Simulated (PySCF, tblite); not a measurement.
# C6H12O3S, a cluster of ions as drawn: infrared bands, interaction energy, NMR shifts and core binding energies, part 4 of 4

tblite 0.8.0 and PySCF 2.14.0. Atoms count from 0, parts from 1.

## 10. Counterpoise and decomposition: minimum 2 of the search, PBE0-D3(BJ)/def2-SVP

Job settings and geometry (Å):

```
{"job": {"kind": "inter", "xc": "PBE0", "basis": "def2-SVP", "disp": "d3bj"}, "charge": 0, "multiplicity": 1, "parts": [{"atoms": "0-13", "charge": 1, "multiplicity": 1}, {"atoms": "14-21", "charge": -1, "multiplicity": 1}]}
C      1.910367    -0.415550    -0.360072
C      1.029867     0.437318     0.150623
C     -0.412032     0.236082     0.212388
C     -1.193919     1.154175     0.795425
C     -0.999817    -1.000183    -0.394924
H      2.964531    -0.196095    -0.361705
H      1.620606    -1.357841    -0.791757
H      1.380987     1.368994     0.577268
H     -1.555746     1.717664    -1.036424
H     -0.781445     2.040615     1.250498
H     -2.256381     1.004946     0.892729
H     -0.654741    -1.119755    -1.420442
H     -2.084829    -0.939921    -0.398548
H     -0.694374    -1.880007     0.170334
C     -4.210367     3.260164    -1.856838
S     -3.394826     1.683915    -2.125928
O     -3.560826     1.289443    -3.484276
O     -1.873431     2.096751    -1.882423
O     -3.768095     0.763831    -1.090566
H     -3.741992     3.975079    -2.517553
H     -5.257298     3.137723    -2.095493
H     -4.078820     3.530458    -0.819119
```

Method: PBE0-D3(BJ)/def2-SVP interaction energy, counterpoise and uncorrected, gas phase.

Log:

```text
part 1, own basis, geometry of the cluster
coarse grid: 11016 points
cycle   1  E = -195.0502044211  dE =  7.071e-01  |g| = 3.366e-01  |ddm| = 3.689e+00
cycle   2  E = -194.8801890543  dE =  1.700e-01  |g| = 7.068e-01  |ddm| = 1.452e+00
cycle   3  E = -195.1049787524  dE = -2.248e-01  |g| = 1.001e-01  |ddm| = 9.962e-01
cycle   4  E = -195.1075934209  dE = -2.615e-03  |g| = 4.256e-02  |ddm| = 1.553e-01
cycle   5  E = -195.1080414740  dE = -4.481e-04  |g| = 1.571e-02  |ddm| = 4.963e-02
cycle   6  E = -195.1081253671  dE = -8.389e-05  |g| = 3.859e-03  |ddm| = 1.975e-02
cycle   7  E = -195.1081298891  dE = -4.522e-06  |g| = 4.590e-04  |ddm| = 4.320e-03
final grid: 104392 points
cycle   8  E = -195.1378916901  dE = -2.542e-05  |g| = 7.657e-03  |ddm| = 3.483e-02
cycle   9  E = -195.1378648509  dE =  2.684e-05  |g| = 1.098e-02  |ddm| = 1.917e-02
cycle  10  E = -195.1379087208  dE = -4.387e-05  |g| = 1.883e-03  |ddm| = 1.382e-02
cycle  11  E = -195.1379102449  dE = -1.524e-06  |g| = 1.825e-04  |ddm| = 2.451e-03
cycle  12  E = -195.1379102526  dE = -7.710e-09  |g| = 9.568e-05  |ddm| = 3.853e-04
cycle  13  E = -195.1379102553  dE = -2.759e-09  |g| = 3.921e-05  |ddm| = 1.615e-04
cycle  14  E = -195.1379102558  dE = -4.479e-10  |g| = 9.361e-06  |ddm| = 4.194e-05
converged SCF energy = -195.1379102558

part 2, own basis, geometry of the cluster
coarse grid: 7832 points
cycle   1  E = -662.5702149375  dE =  1.343e+00  |g| = 1.329e+00  |ddm| = 3.325e+00
cycle   2  E = -661.9111274937  dE =  6.591e-01  |g| = 2.267e+00  |ddm| = 4.066e+00
cycle   3  E = -662.8888164850  dE = -9.777e-01  |g| = 2.891e-01  |ddm| = 3.097e+00
cycle   4  E = -662.9046337479  dE = -1.582e-02  |g| = 1.239e-01  |ddm| = 4.015e-01
cycle   5  E = -662.9071171264  dE = -2.483e-03  |g| = 4.532e-02  |ddm| = 1.486e-01
cycle   6  E = -662.9075551190  dE = -4.380e-04  |g| = 6.286e-03  |ddm| = 4.852e-02
cycle   7  E = -662.9075640938  dE = -8.975e-06  |g| = 1.685e-03  |ddm| = 8.073e-03
final grid: 72696 points
cycle   8  E = -662.9966626403  dE = -1.020e-05  |g| = 1.045e-02  |ddm| = 2.553e-02
cycle   9  E = -662.9966412379  dE =  2.140e-05  |g| = 1.445e-02  |ddm| = 2.400e-02
cycle  10  E = -662.9966858496  dE = -4.461e-05  |g| = 2.014e-03  |ddm| = 1.488e-02
cycle  11  E = -662.9966866662  dE = -8.166e-07  |g| = 3.156e-04  |ddm| = 2.139e-03
cycle  12  E = -662.9966866847  dE = -1.850e-08  |g| = 1.244e-04  |ddm| = 4.237e-04
cycle  13  E = -662.9966866875  dE = -2.823e-09  |g| = 3.383e-05  |ddm| = 1.386e-04
cycle  14  E = -662.9966866878  dE = -2.487e-10  |g| = 5.027e-06  |ddm| = 3.472e-05
converged SCF energy = -662.9966866878

part 1, own basis, relaxed alone: E = -195.2512764309 (as before)

part 2, own basis, relaxed alone: E = -663.0196452034 (as before)

cluster
final grid: 177088 points
cycle   1  E = -858.4715654145  dE = -3.021e-01  |g| = 2.518e-01  |ddm| = 2.193e+00
cycle   2  E = -858.4700790446  dE =  1.486e-03  |g| = 2.814e-01  |ddm| = 7.096e-01
cycle   3  E = -858.4881995613  dE = -1.812e-02  |g| = 7.839e-02  |ddm| = 3.330e-01
cycle   4  E = -858.4895788080  dE = -1.379e-03  |g| = 1.554e-02  |ddm| = 8.726e-02
cycle   5  E = -858.4896323350  dE = -5.353e-05  |g| = 5.924e-03  |ddm| = 2.340e-02
cycle   6  E = -858.4896375993  dE = -5.264e-06  |g| = 3.521e-03  |ddm| = 8.606e-03
cycle   7  E = -858.4896402881  dE = -2.689e-06  |g| = 4.752e-04  |ddm| = 3.529e-03
cycle   8  E = -858.4896403373  dE = -4.920e-08  |g| = 1.700e-04  |ddm| = 6.662e-04
cycle   9  E = -858.4896403437  dE = -6.380e-09  |g| = 6.987e-05  |ddm| = 2.516e-04
cycle  10  E = -858.4896403448  dE = -1.129e-09  |g| = 1.830e-05  |ddm| = 7.573e-05
cycle  11  E = -858.4896403449  dE = -7.094e-11  |g| = 5.436e-06  |ddm| = 2.074e-05
converged SCF energy = -858.4896403449

part 1 in the basis of the cluster
final grid: 177088 points
cycle   1  E = -195.1383494725  dE = -4.547e-04  |g| = 2.033e-03  |ddm| = 1.287e-01
cycle   2  E = -195.1383510240  dE = -1.551e-06  |g| = 8.759e-04  |ddm| = 8.293e-03
cycle   3  E = -195.1383508160  dE =  2.080e-07  |g| = 1.120e-03  |ddm| = 2.892e-03
cycle   4  E = -195.1383513689  dE = -5.529e-07  |g| = 1.236e-04  |ddm| = 1.474e-03
cycle   5  E = -195.1383513729  dE = -3.993e-09  |g| = 2.966e-05  |ddm| = 1.681e-04
cycle   6  E = -195.1383513731  dE = -2.181e-10  |g| = 1.182e-05  |ddm| = 4.493e-05
converged SCF energy = -195.1383513731

part 2 in the basis of the cluster
final grid: 177088 points
cycle   1  E = -663.0094964547  dE = -1.281e-02  |g| = 3.631e-02  |ddm| = 8.428e-01
cycle   2  E = -663.0093995454  dE =  9.691e-05  |g| = 4.881e-02  |ddm| = 1.041e-01
cycle   3  E = -663.0098378896  dE = -4.383e-04  |g| = 1.150e-02  |ddm| = 5.983e-02
cycle   4  E = -663.0098629860  dE = -2.510e-05  |g| = 3.309e-03  |ddm| = 1.372e-02
cycle   5  E = -663.0098648691  dE = -1.883e-06  |g| = 1.410e-03  |ddm| = 4.284e-03
cycle   6  E = -663.0098652656  dE = -3.964e-07  |g| = 1.267e-04  |ddm| = 1.402e-03
cycle   7  E = -663.0098652673  dE = -1.711e-09  |g| = 1.001e-04  |ddm| = 2.040e-04
cycle   8  E = -663.0098652692  dE = -1.928e-09  |g| = 1.604e-05  |ddm| = 1.059e-04
cycle   9  E = -663.0098652693  dE = -6.548e-11  |g| = 2.114e-06  |ddm| = 2.446e-05
converged SCF energy = -663.0098652693

Interaction energy (kcal/mol)
  counterpoise     -216.827
  uncorrected      -225.386
  dispersion part    -2.580
  deformation        85.038
  binding          -131.789

Decomposition of the uncorrected value (kcal/mol)
  electrostatic    -176.253
  Pauli             154.369
  orbital          -200.922
  dispersion         -2.580

Charge of each part in the cluster: 0.480 -0.480
```

Wall time 1.8 min (1 thread of Arm Neoverse N1, shared host); peak memory 0.62 GiB.

Counterpoise interaction energy: -216.8 kcal/mol.

At this geometry H8 has moved to O17 of another part (0.98 Å), so this energy is mostly that of cutting a chemical bond between strained fragments, not an intermolecular interaction.

## 11. Nuclear shieldings: minimum 2 of the search, PBE0/pcSseg-1

The job, as its differences from that of step 10:

```diff
@@ -1,2 +1,2 @@
-{"job": {"kind": "inter", "xc": "PBE0", "basis": "def2-SVP", "disp": "d3bj"}, "charge": 0, "multiplicity": 1, "parts": [{"atoms": "0-13", "charge": 1, "multiplicity": 1}, {"atoms": "14-21", "charge": -1, "multiplicity": 1}]}
+{"job": {"kind": "nmr", "xc": "PBE0", "basis": "pcSseg-1", "pop": false}, "charge": 0, "multiplicity": 1, "parts": [{"atoms": "0-13", "charge": 1, "multiplicity": 1}, {"atoms": "14-21", "charge": -1, "multiplicity": 1}]}
 C      1.910367    -0.415550    -0.360072
```

Method: GIAO PBE0/pcSseg-1 NMR shielding, non-relativistic, gas phase.

Log:

```text
coarse grid: 18840 points
cycle   1  E = -858.5180417337  dE =  2.009e+00  |g| = 1.249e+00  |ddm| = 4.342e+00
cycle   2  E = -858.0650897443  dE =  4.530e-01  |g| = 2.036e+00  |ddm| = 2.335e+00
cycle   3  E = -858.7892208232  dE = -7.241e-01  |g| = 2.445e-01  |ddm| = 1.590e+00
cycle   4  E = -858.8003602985  dE = -1.114e-02  |g| = 8.302e-02  |ddm| = 2.195e-01
cycle   5  E = -858.8013673343  dE = -1.007e-03  |g| = 3.175e-02  |ddm| = 6.699e-02
cycle   6  E = -858.8015767388  dE = -2.094e-04  |g| = 5.008e-03  |ddm| = 2.548e-02
cycle   7  E = -858.8015809500  dE = -4.211e-06  |g| = 2.453e-03  |ddm| = 5.408e-03
final grid: 177088 points
cycle   8  E = -858.8948590584  dE = -5.996e-05  |g| = 1.281e-02  |ddm| = 4.232e-02
cycle   9  E = -858.8948296075  dE =  2.945e-05  |g| = 1.769e-02  |ddm| = 2.298e-02
cycle  10  E = -858.8948931204  dE = -6.351e-05  |g| = 2.798e-03  |ddm| = 1.404e-02
cycle  11  E = -858.8948945975  dE = -1.477e-06  |g| = 4.381e-04  |ddm| = 2.174e-03
cycle  12  E = -858.8948946243  dE = -2.681e-08  |g| = 2.426e-04  |ddm| = 4.654e-04
cycle  13  E = -858.8948946349  dE = -1.060e-08  |g| = 4.429e-05  |ddm| = 1.812e-04
cycle  14  E = -858.8948946352  dE = -2.885e-10  |g| = 2.215e-05  |ddm| = 4.434e-05
converged SCF energy = -858.8948946352

GIAO shielding tensors (ppm)
atom      isotropic    diamagn.    paramagn.     s11        s22        s33       span
  0 C       60.473     258.148    -197.674    -48.842     59.816    170.446    219.288
  1 C       40.514     256.966    -216.452    -71.503     49.051    143.994    215.497
  2 C       24.185     265.498    -241.313    -95.620      4.230    163.944    259.563
  3 C       64.257     259.440    -195.184    -30.257     74.471    148.555    178.812
  4 C      167.165     252.561     -85.396    154.928    164.074    182.494     27.566
  5 H       25.961      30.903      -4.941     23.961     24.993     28.930      4.969
  6 H       25.904      34.672      -8.769     22.710     24.611     30.391      7.681
  7 H       24.923      35.073     -10.149     22.546     23.613     28.610      6.064
  8 H       23.305      39.578     -16.272     13.552     15.652     40.712     27.161
  9 H       26.395      35.337      -8.942     23.375     26.862     28.948      5.573
 10 H       25.796      36.148     -10.352     22.339     27.009     28.040      5.701
 11 H       29.681      34.964      -5.283     26.316     28.732     33.995      7.679
 12 H       28.754      34.786      -6.032     23.996     28.196     34.070     10.074
 13 H       29.671      32.805      -3.135     25.582     27.336     36.095     10.512
 14 C      140.516     252.744    -112.227    113.274    120.520    187.754     74.480
 15 S      196.558    1055.752    -859.194     55.477    166.292    367.904    312.427
 16 O       94.383     392.510    -298.127     60.093     93.594    129.461     69.368
 17 O      113.217     406.849    -293.633     42.169     63.583    233.898    191.729
 18 O       99.520     407.165    -307.645     74.056     86.207    138.299     64.242
 19 H       28.939      25.421       3.518     25.965     26.915     33.937      7.972
 20 H       29.007      19.989       9.018     25.947     26.784     34.290      8.343
 21 H       29.268      30.440      -1.172     25.810     28.217     33.775      7.965

== part 1 alone, relaxed ==
coarse grid: 11016 points
cycle   1  E = -195.3065495887  dE =  7.190e-01  |g| = 3.365e-01  |ddm| = 3.185e+00
cycle   2  E = -195.2949597047  dE =  1.159e-02  |g| = 4.105e-01  |ddm| = 6.406e-01
cycle   3  E = -195.3323054375  dE = -3.735e-02  |g| = 8.353e-02  |ddm| = 3.170e-01
cycle   4  E = -195.3339571258  dE = -1.652e-03  |g| = 3.397e-02  |ddm| = 9.153e-02
cycle   5  E = -195.3342721853  dE = -3.151e-04  |g| = 6.840e-03  |ddm| = 3.058e-02
cycle   6  E = -195.3342837518  dE = -1.157e-05  |g| = 1.290e-03  |ddm| = 6.191e-03
cycle   7  E = -195.3342841189  dE = -3.671e-07  |g| = 3.700e-04  |ddm| = 1.291e-03
final grid: 104392 points
cycle   8  E = -195.3641214656  dE = -3.165e-05  |g| = 6.635e-03  |ddm| = 2.699e-02
cycle   9  E = -195.3641223576  dE = -8.920e-07  |g| = 6.429e-03  |ddm| = 1.055e-02
cycle  10  E = -195.3641331056  dE = -1.075e-05  |g| = 6.226e-04  |ddm| = 5.393e-03
cycle  11  E = -195.3641331905  dE = -8.494e-08  |g| = 2.694e-04  |ddm| = 7.110e-04
cycle  12  E = -195.3641332108  dE = -2.027e-08  |g| = 3.951e-05  |ddm| = 2.355e-04
cycle  13  E = -195.3641332112  dE = -3.335e-10  |g| = 1.680e-05  |ddm| = 4.817e-05
converged SCF energy = -195.3641332112

GIAO shielding tensors (ppm)
atom      isotropic    diamagn.    paramagn.     s11        s22        s33       span
  0 C       -0.976     255.845    -256.821   -117.668    -58.582    173.321    290.988
  1 C       37.507     256.212    -218.706    -67.620     26.205    153.936    221.556
  2 C      -92.317     264.644    -356.961   -245.316   -191.242    159.608    404.924
  3 C      141.605     250.209    -108.604    110.571    147.076    167.168     56.597
  4 C      149.443     250.158    -100.715    111.242    165.698    171.390     60.148
  5 H       22.956      27.260      -4.304     19.366     23.160     26.340      6.974
  6 H       22.745      30.819      -8.073     17.551     23.271     27.414      9.863
  7 H       23.579      31.890      -8.311     20.803     21.873     28.060      7.257
  8 H       27.883      27.801       0.082     24.485     26.202     32.960      8.475
  9 H       27.846      28.500      -0.654     24.240     26.675     32.623      8.382
 10 H       27.950      29.159      -1.209     24.255     28.319     31.277      7.023
 11 H       27.732      30.620      -2.889     23.382     27.392     32.421      9.039
 12 H       27.822      28.549      -0.726     23.950     27.441     32.076      8.127
 13 H       28.234      27.967       0.266     24.510     26.252     33.938      9.428

== part 2 alone, relaxed ==
coarse grid: 7832 points
cycle   1  E = -662.9631719714  dE =  1.336e+00  |g| = 1.299e+00  |ddm| = 2.893e+00
cycle   2  E = -662.5377647814  dE =  4.254e-01  |g| = 2.033e+00  |ddm| = 2.565e+00
cycle   3  E = -663.2540488769  dE = -7.163e-01  |g| = 1.627e-01  |ddm| = 1.685e+00
cycle   4  E = -663.2600487457  dE = -6.000e-03  |g| = 4.342e-02  |ddm| = 1.726e-01
cycle   5  E = -663.2604744513  dE = -4.257e-04  |g| = 1.232e-02  |ddm| = 3.909e-02
cycle   6  E = -663.2605096004  dE = -3.515e-05  |g| = 1.842e-03  |ddm| = 1.322e-02
cycle   7  E = -663.2605102218  dE = -6.214e-07  |g| = 2.112e-04  |ddm| = 1.594e-03
final grid: 72696 points
cycle   8  E = -663.3233945278  dE = -1.323e-05  |g| = 1.008e-02  |ddm| = 1.736e-02
cycle   9  E = -663.3233744389  dE =  2.009e-05  |g| = 1.419e-02  |ddm| = 1.818e-02
cycle  10  E = -663.3234134006  dE = -3.896e-05  |g| = 1.440e-03  |ddm| = 1.114e-02
cycle  11  E = -663.3234137713  dE = -3.707e-07  |g| = 1.837e-04  |ddm| = 1.185e-03
cycle  12  E = -663.3234137790  dE = -7.655e-09  |g| = 6.958e-05  |ddm| = 2.138e-04
cycle  13  E = -663.3234137799  dE = -8.831e-10  |g| = 2.479e-05  |ddm| = 6.139e-05
converged SCF energy = -663.3234137799

GIAO shielding tensors (ppm)
atom      isotropic    diamagn.    paramagn.     s11        s22        s33       span
  0 C      141.190     256.001    -114.810    119.019    119.044    185.508     66.488
  1 S      190.052    1049.566    -859.514     44.245    262.886    263.025    218.780
  2 O      102.836     402.926    -300.090     67.593     87.001    153.914     86.321
  3 O      102.816     402.928    -300.112     67.541     86.991    153.917     86.377
  4 O      102.817     402.924    -300.107     67.481     86.998    153.972     86.491
  5 H       30.077      32.498      -2.420     27.633     28.527     34.072      6.439
  6 H       30.080      32.498      -2.419     27.636     28.527     34.076      6.441
  7 H       30.080      32.499      -2.420     27.636     28.529     34.075      6.439
```

Run time: 1.9 min. Hardware: 1 thread of Arm Neoverse N1, shared host; peak memory 1.1 GiB.

In short: δ C2 162.7, C1 146.4, C0 126.5, C3 122.7, H8 8.41, H7 6.79 ppm.

## 12. Comparing the runs

Energies in kcal/mol, with wall time:

```
                                          run  counterpoise   BSSE  electrostatic  Pauli  orbital  dispersion     time
                         PBE0-D3(BJ)/def2-SVP        -195.5  10.97         -252.0  296.4   -246.7       -4.19  2.3 min
minimum 2 of the search, PBE0-D3(BJ)/def2-SVP        -216.8   8.56         -176.3  154.4   -200.9       -2.58  1.8 min
```

## 13. Results

This closing draws on all 4 parts.

| quantity | value |
| --- | --- |
| binding energy (GFN2-xTB) | -159.1 kcal/mol (rough: tight binding is poor for bare ions) |
| strongest single infrared mode (GFN2-xTB) | 1284 cm⁻¹ |
| interaction energy, counterpoise (PBE0-D3(BJ)/def2-SVP) | -195.5 kcal/mol |
| superposition error | 10.97 kcal/mol |
| binding energy (with deformation) | -143.0 kcal/mol |
| ΔG of binding, 298 K, 1 atm (xTB thermal terms) | -125.7 kcal/mol |
| ¹³C shifts against TMS (PBE0/pcSseg-1) | 153.0, 127.0, 66.2, 48.0, 30.2, 18.9 ppm |
| ¹H shifts against TMS (PBE0/pcSseg-1) | 5.64, 5.25, 4.50, 3.49, 2.82, 2.74, 2.52, 2.11, 1.91, 1.85, 1.80, 1.24 ppm |
| ³³S shifts against CS2 (PBE0/pcSseg-1) | 313 ppm |
| ¹⁷O shifts against H2O (PBE0/pcSseg-1) | 234.4, 224.8, 193.4 ppm |
| largest proton shift on binding | H5, -4.26 ppm |
| C1s binding energies, SCAN/pcX-2 (standing for 2 of 6 atoms) | C0 292.49, C4 290.66 eV |
| O1s binding energies, SCAN/pcX-2 (standing for 1 of 3 atoms) | O17 539.07 eV |
| range of the interaction energy over the runs of this table | -216.8 to -195.5 kcal/mol |
| runs | 10, of which 1 failed and 1 ended on unsound input |

What this shows: New bonds formed on relaxing, so the results belong to the rearranged structure. At its xTB geometry the search ends with the contact C0···O17 (bond, 1.43 Å); 4 starts can't prove it the lowest minimum. Further contacts there: H13···O16 (weak hydrogen bond, 2.26 Å). No mode is imaginary at GFN2-xTB; the softest lies at 32 cm⁻¹. At this geometry C0 and O17 of different parts are bonded (1.43 Å), so this energy is mostly that of cutting a chemical bond between strained fragments, not an intermolecular interaction. The parts are strongly deformed in the cluster, so the interaction energy holds bonds cut by the partition and is not to be read as the attraction of intact molecules. With harmonic xTB thermal terms the free energy of binding in the gas phase is about -125.7 kcal/mol; soft modes make that rough. The geometry is that of tight binding, not a minimum at this level, so the binding values are rough. On binding (GIAO PBE0/pcSseg-1 NMR shielding, non-relativistic, gas phase), H5 moves most among the protons, 4.26 ppm upfield. C0 (carbon bonded to C, O, 2 H) binds its C1s electron 1.84 eV more tightly than C4 (carbon bonded to C, 3 H). Only 2 of the 6 C atoms are covered by sound results. The interaction energy runs from -216.8 (minimum 2 of the search, PBE0-D3(BJ)/def2-SVP) to -195.5 kcal/mol (PBE0-D3(BJ)/def2-SVP).
